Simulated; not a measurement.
# Gd (bcc type): how the settings move a single-point run

Question: which choices in the input matter for Gd (bcc type)?

Method: reference: DFT, PBE, all-electron PAW with datasets made for the crystal, scalar-relativistic.

3 further runs of the same task are left out: 3 that didn't finish.

## (1) The starting structure

It takes space group Im-3m (No. 229, cubic). The conventional cell has a = 3.421 Å, b = 3.421 Å, c = 3.421 Å, α = 90.00°, β = 90.00°, γ = 90.00°. Gd (site symmetry m-3m) is surrounded by 8 Gd at 2.96 Å.

As a file:

```cif
data_structure
_symmetry_space_group_name_H-M 'P 1'
_symmetry_Int_Tables_number 1
_cell_length_a 2.9631
_cell_length_b 2.9631
_cell_length_c 2.9631
_cell_angle_alpha 109.471
_cell_angle_beta 109.471
_cell_angle_gamma 109.471
_cell_volume 20.03
loop_
_atom_site_label
_atom_site_type_symbol
_atom_site_fract_x
_atom_site_fract_y
_atom_site_fract_z
_atom_site_occupancy
Gd1 Gd 0.00000 0.00000 0.00000 1
```

## (2) Baseline

Contents of input.yaml:

```yaml
crystal:
  lattice:
    - [-1.7107295052, 1.7107295052, 1.7107295052]
    - [1.7107295052, -1.7107295052, 1.7107295052]
    - [1.7107295052, 1.7107295052, -1.7107295052]
  atoms:
    - { symbol: Gd, position: [0.0, 0.0, 0.0], spin: 7.0 }
magnetization:
  spin_polarized: true
kpoints:
  mp_grid: { grid: [15, 15, 15] }
scf:
  occupations: { method: fermi_dirac, width: 0.08 }
hamiltonian:
  xc: pbe
  pseudopotentials: { kind: all_electron, datasets: crystal }
output:
  forces: true
  stress: true
  eigenvalues: true
```

Started as:

```
$ dft run input.yaml --threads 1 --pin off --max-ram 3072MiB --backend cpu --events-out ev --progress --plain --runs-dir out
```

Excerpt of the output:

```text
[...]
Basis set: ecut = 280 eV, 201 PW (Γ), exchange–correlation on 36×36×36 points (8 copies of the dense FFT grid, shifted against one another)
[...]
Magnetic group: BNS 229.140 (UNI 1642), of the structure as read, at distance tolerance 2.7e-5 Å
k-points: 120 of 3375
[...]
SCF iter   1: F=—  HF=-306692.112104 eV  |F-HF|=—  |Δ(HF+E_count)|=         —  Δρ=5.62e-3 (↑5.62e-3 ↓2.74e-3)  dr2=3.68e-3  dr2_m=9.65e-4  M=7.487 μB ∫|m|=7.487 μB  β_m=0.30  ethr=1.47e-5  ⟨swp⟩=4.4  Hψ=27632  notcnv=0
preconditioner: auto → Kerker (q_TF=auto, 2.680 Å⁻¹)  [metal: Δε(μ)=0.035 eV  Ē_g=14.891 eV  σ=0.080 eV  W_gap=0.11  n_scr=12 (ndim 8)  ℏωp=33.2 eV  f_vac=0.000  D(μ)=1.48/eV (n_scr^D=12)]
[...]
SCF iter   2: F=—  HF=-306692.119797 eV  |F-HF|=—  |Δ(HF+E_count)|=   7.69e-3  Δρ=4.43e-3 (↑4.43e-3 ↓2.30e-3)  dr2=3.48e-3  dr2_m=3.43e-4  M=7.492 μB ∫|m|=7.492 μB  β_m=0.65  ethr=1.47e-5  ⟨swp⟩=2.0  Hψ=6675  notcnv=0
[...]
SCF iter   8: F=—  HF=-306692.129249 eV  |F-HF|=—  |Δ(HF+E_count)|=   4.37e-9  Δρ=1.94e-5 (↑1.33e-5 ↓1.94e-5)  dr2=3.83e-8  dr2_m=3.36e-8  M=7.491 μB ∫|m|=7.491 μB  β_m=0.86  ethr=1.17e-8  ⟨swp⟩=3.0  Hψ=7883  notcnv=0
SCF iter   9: F=-306692.129249 eV  HF=-306692.129249 eV  |F-HF|=1.75e-10  |Δ(HF+E_count)|=   8.75e-8  Δρ=3.11e-6 (↑3.03e-6 ↓3.11e-6)  dr2=2.93e-10  dr2_m=1.61e-9  M=7.491 μB ∫|m|=7.491 μB  ethr=2.13e-10  ⟨swp⟩=3.1  Hψ=7988  notcnv=0
[...]
SCF converged after 9 iterations
Magnetization: 7.4906 μB (12.7453 up, 5.2547 down)
[...]
Free energy (F): -306692.129251 eV
[...]
E sigma→0 (E₀):  -306692.113691 eV
[...]
Fermi energy:    24.398493 eV
[...]
  P = ⅓ Tr σ = 37.6791 GPa (376.791 kbar)
[...]
```

It took 28 s on 1 thread of Arm Neoverse V1, shared host; peak memory 0.55 GiB.

## (3) Changing settings: starting moments, xc pbesol

input.yaml, as its differences from that of step 2:

```diff
@@ -6,3 +6,3 @@
   atoms:
-    - { symbol: Gd, position: [0.0, 0.0, 0.0], spin: 7.0 }
+    - { symbol: Gd, position: [0.0, 0.0, 0.0], spin: -0.5 }
 magnetization:
@@ -14,3 +14,3 @@
 hamiltonian:
-  xc: pbe
+  xc: pbesol
   pseudopotentials: { kind: all_electron, datasets: crystal }
```

Started as:

```
$ dft run input.yaml --threads 1 --pin off --max-ram 3072MiB --backend cpu --events-out ev --progress --plain --runs-dir out
```

Log:

```text
Warning: where an SCF of this run starts from atoms to list the orders of its open shells, Gd (site 0, from 0) starts with -7.00 μB on its 4f shell, in the place of the -0.50 μB that the deck gives it: an open f shell starts with all that it can hold by Hund's first rule. To start from spheres of the given moment, type scf.initial_density.shell_occupations: []
hamiltonian.pseudopotentials.datasets: crystal makes datasets for this crystal and solves the spheres of its atoms anew in each pass: cutoff 280.0 eV, the density's 1120.0 eV; for an error of 0.50 meV an atom under PBE, 0.5 meV for the cell; an energy difference from a run of another recipe may be off by several times the error for the cell, under r2SCAN by more, where some 0.1 meV an atom stays at smaller errors; Gd in spheres of 1.376 Å, 18 of its electrons in bands
band count auto-derived: 18 (N_el = 18.0; filled up to band 9; 14 by the electrons, moments and atoms)
Engine: dft
Pseudopotentials: kind: all_electron
Pseudopotential: Gd, paw, valence charge 18, recommended cutoff 280 eV (normal), Koelling and Harmon's equation, gaussian nucleus
Functional definition: PBEsol
  exchange = pbesol_x
  correlation = pbesol_c
a search for the magnetic state begins, with frozen cores and fixed partial waves. It gives no result and prints no iterations
the search for the magnetic state of this step took 10 SCF iterations with frozen cores. It stayed in its first state, in which the spheres begin
Crystal: 1 atoms, lattice volume = 20.026 Å³
Basis set: ecut = 280 eV, 201 PW (Γ), exchange–correlation on 36×36×36 points (8 copies of the dense FFT grid, shifted against one another)
Bands: 18, of which v1, the nominal top of the filled ones, is band 9 counted from 1 (8 counted from 0)
Symmetry: 48 space group operations
Space group: Im-3m (ITA 229), of the structure as read, at distance tolerance 2.7e-5 Å
Magnetic group: BNS 229.140 (UNI 1642), of the structure as read, at distance tolerance 2.7e-5 Å
k-points: 120 of 3375
Non-local potential: Gd, projectors of the file, l = 0: 2, l = 1: 2, l = 2: 1, l = 3: 2
PAW form: soft (Blöchl's): semilocal exchange-correlation on the pseudo side does not see the compensation charge
PAW one-centre angular grid: Gd, 590 points (default); XC on its mesh's 1837 points in the sphere
Initial density: read from a saved state, or passed on in memory by an earlier SCF of this step, an earlier step, the calling program or the single point that the run made first
Starting moments: Σ|m| = 0.5 μB on 1 of 1 site; this step starts from the density that it was given
Initial wavefunctions: pseudopotential atomic-orbital guess
Functional: x = pbesol(κ = 0.804, μ = 0.12345679012345678), c = pbesol(β = 0.046)
iter 1 solved again at ethr=1.25e-5 eV; its pass at ethr=1.00e-1 eV (dr2=2.26e-3 eV) is discarded
SCF iter   1: F=—  HF=-306588.186944 eV  |F-HF|=—  |Δ(HF+E_count)|=         —  Δρ=5.14e-3 (↑2.94e-3 ↓5.14e-3)  dr2=2.37e-3  dr2_m=1.30e-3  M=-7.469 μB ∫|m|=7.469 μB  β_m=0.30  ethr=1.25e-5  ⟨swp⟩=4.5  Hψ=27843  notcnv=0
preconditioner: auto → Kerker (q_TF=auto, 2.680 Å⁻¹)  [metal: Δε(μ)=0.016 eV  Ē_g=14.863 eV  σ=0.080 eV  W_gap=0.05  n_scr=12 (ndim 8)  ℏωp=33.2 eV  f_vac=0.000  D(μ)=1.57/eV (n_scr^D=18)]
spin=Collinear: Kerker preconditioning applied to the charge; magnetization (m = ρ↑ − ρ↓) channel mixes plain (no charge-response kernel on spin).
SCF iter   2: F=—  HF=-306588.193735 eV  |F-HF|=—  |Δ(HF+E_count)|=   6.79e-3  Δρ=4.48e-3 (↑2.32e-3 ↓4.48e-3)  dr2=3.59e-3  dr2_m=3.44e-4  M=-7.481 μB ∫|m|=7.481 μB  β_m=0.65  ethr=1.25e-5  ⟨swp⟩=3.0  Hψ=7399  notcnv=0
iter 3 solved again at ethr=1.08e-6 eV; its pass at ethr=1.25e-5 eV (dr2=1.94e-4 eV) is discarded
SCF iter   3: F=—  HF=-306588.204937 eV  |F-HF|=—  |Δ(HF+E_count)|=   1.12e-2  Δρ=1.13e-3 (↑1.13e-3 ↓4.55e-4)  dr2=2.04e-4  dr2_m=8.42e-5  M=-7.476 μB ∫|m|=7.476 μB  β_m=0.65  ethr=1.08e-6  ⟨swp⟩=2.1  Hψ=15558  notcnv=0
SCF iter   4: F=—  HF=-306588.202794 eV  |F-HF|=—  |Δ(HF+E_count)|=   2.14e-3  Δρ=1.40e-3 (↑1.40e-3 ↓8.31e-4)  dr2=1.07e-3  dr2_m=2.05e-5  M=-7.492 μB ∫|m|=7.492 μB  β_m=0.57  ethr=1.08e-6  ⟨swp⟩=3.4  Hψ=9925  notcnv=0
SCF iter   5: F=—  HF=-306588.202494 eV  |F-HF|=—  |Δ(HF+E_count)|=   3.00e-4  Δρ=3.59e-4 (↑3.59e-4 ↓2.83e-4)  dr2=1.01e-4  dr2_m=3.57e-7  M=-7.486 μB ∫|m|=7.486 μB  β_m=0.76  ethr=1.08e-6  ⟨swp⟩=3.0  Hψ=11356  notcnv=0
SCF iter   6: F=—  HF=-306588.202529 eV  |F-HF|=—  |Δ(HF+E_count)|=   3.45e-5  Δρ=7.14e-5 (↑6.31e-5 ↓7.14e-5)  dr2=2.24e-6  dr2_m=2.86e-7  M=-7.484 μB ∫|m|=7.484 μB  β_m=0.76  ethr=5.62e-7  ⟨swp⟩=2.6  Hψ=9691  notcnv=0
SCF iter   7: F=—  HF=-306588.202532 eV  |F-HF|=—  |Δ(HF+E_count)|=   3.33e-6  Δρ=5.44e-5 (↑5.44e-5 ↓3.14e-5)  dr2=3.45e-7  dr2_m=1.82e-7  M=-7.483 μB ∫|m|=7.483 μB  β_m=0.88  ethr=1.25e-8  ⟨swp⟩=3.5  Hψ=8648  notcnv=0
SCF iter   8: F=—  HF=-306588.202532 eV  |F-HF|=—  |Δ(HF+E_count)|=   5.63e-7  Δρ=2.26e-5 (↑2.26e-5 ↓1.28e-5)  dr2=2.40e-7  dr2_m=5.33e-9  M=-7.482 μB ∫|m|=7.482 μB  β_m=0.87  ethr=1.92e-9  ⟨swp⟩=3.0  Hψ=7825  notcnv=0
SCF iter   9: F=-306588.202532 eV  HF=-306588.202532 eV  |F-HF|=3.26e-9  |Δ(HF+E_count)|=   1.48e-7  Δρ=3.57e-6 (↑3.49e-6 ↓3.57e-6)  dr2=5.06e-10  dr2_m=2.12e-9  M=-7.482 μB ∫|m|=7.482 μB  ethr=1.33e-9  ⟨swp⟩=2.8  Hψ=7558  notcnv=0
SCF 1 converged in 9 iterations: F = -306588.202534 eV  dr2 = 5.06e-10
  Residual-converged pass: ⟨swp⟩=3.8  Hψ=7667  notcnv=0  max |occ|·‖R‖ = 3.7e-6 eV (tolerance 3.7e-6 eV)  dr2=4.61e-10  dr2_m=2.16e-9  dr2_onsite=3.61e-9  max |Δocc| = 2.8e-8
SCF converged after 9 iterations
Magnetization: -7.4820 μB (5.2590 up, 12.7410 down)
Absolute magnetization: 7.4820 μB (∫|ρ↑−ρ↓|)
Spin contamination: -0.0023 ħ² per cell (⟨S²⟩ above its minimum at these occupations)
Per-site moments (μB) at R_I (Å): [(-7.188356179982362, 1.222266548668096)]
Free energy (F): -306588.202534 eV
Harris-Foulkes:  -306588.202534 eV  (|F-HF|=3.26e-9)
Internal energy: -306588.170306 eV  (E = F + TS)
E sigma→0 (E₀):  -306588.186420 eV
Entropy (-TS):   -0.032228 eV (-32.228 meV/atom)
Past the cutoff: the bands carry plane waves up to 1.75 times it, of which those up to 1.5 times it add -0.000762 eV an atom, each by itself; the spheres take 0.000506 eV an atom off the energy for waves past 1.75 times it
By the cutoff:   a pressure is off by up to 0.009 GPa (1.2 times the spheres' own share and the shells' term, over an atom's volume, and 0.004 GPa: a bound that held against runs at twice the plane waves)
Past the cutoffs: a stress includes 0.0040 GPa for waves and charges beyond them, in addition to the slope of what the spheres take
In the spheres:  the bands' charges fall short by 1.2e-6 e at most (sound up to 1e-3)
Fermi energy:    24.212861 eV
--- Per-component energies (eV) ---
  The terms above E_closure are by the made datasets' own strengths, without shells solved beside the bands.
--- Forces (eV/Å), atoms counted from 1 ---
  atom   1  Gd     0.00000000     0.00000000     0.00000000
  max |Σ_I F_I| component: 9.86e-32 eV/Å
--- Stress (GPa, compression-positive) ---
       31.432619       0.000000      -0.000000
        0.000000      31.432619       0.000000
       -0.000000       0.000000      31.432619
  P = ⅓ Tr σ = 31.4326 GPa (314.326 kbar)
--- Band table (eV; the first three rows and the last of 240) ---
  k-point 0 ↑: bands = ["-17.5166", "6.0466", "6.0466", "6.0466", "20.2784", "24.9222", "24.9222", "24.9222", "25.7867", "25.7867", "25.7867", "26.0099", "27.2263", "27.2263", "27.2263", "30.6021"]
  k-point 1 ↑: bands = ["-17.4921", "5.8625", "5.9977", "6.0429", "20.5465", "24.8718", "24.9103", "24.9243", "25.7424", "25.7471", "25.7728", "25.9340", "27.1054", "27.2715", "27.5872", "30.3595"]
  k-point 2 ↑: bands = ["-17.4220", "5.3696", "5.8622", "6.0325", "21.2441", "24.7404", "24.8717", "24.9306", "25.6253", "25.6498", "25.7400", "25.8826", "26.7960", "27.3172", "28.4812", "30.0107"]
  k-point 119 ↓: bands = ["-19.7373", "1.5224", "1.5520", "1.5520", "20.0609", "20.2145", "20.2469", "20.3188", "20.3188", "20.5321", "20.5884", "20.5884", "20.7032", "32.6582", "32.6582", "33.2930"]
```

Wall time 26 s (1 thread of Arm Neoverse V1, shared host); peak memory 0.55 GiB.

After a change of functional the difference of the totals has no physical meaning; the pressure goes from 37.7 to 31.4 GPa. The spin start changed too.

## (4) All runs together

| run | ending | energy change | pressure (GPa) | abs. moment (μB) | force (eV/Å) | cycles | time |
| --- | --- | --- | --- | --- | --- | --- | --- |
| reference | converged | - | 37.7 | 7.49 | 0.00 | 9 | 28 s |
| 1: starting moments, xc pbesol | converged | not comparable | 31.4 | 7.48 | 0.00 | 9 | 26 s |

Residual by cycle in the longest SCF loop of each run; runs are numbered as in the table. The quantity is the density residual dr2, in eV.

| cycle | reference | run 1 |
| --- | --- | --- |
| 1 | 0.00368 | 0.00237 |
| 2 | 0.00348 | 0.00359 |
| 3 | 3.6e-4 | 2.0e-4 |
| 4 | 3.5e-4 | 0.00107 |
| 5 | 5.2e-4 | 1.0e-4 |
| 6 | 7.8e-6 | 2.2e-6 |
| 7 | 2.1e-6 | 3.4e-7 |
| 8 | 3.8e-8 | 2.4e-7 |
| 9 | 2.9e-10 | 5.1e-10 |

A change of functional puts the total energy on another scale; the pressure goes from 37.7 to 31.4 GPa. The spin start changed too. The structure is not at rest: the sound run finds 38 GPa, so these are no properties of the relaxed crystal. 
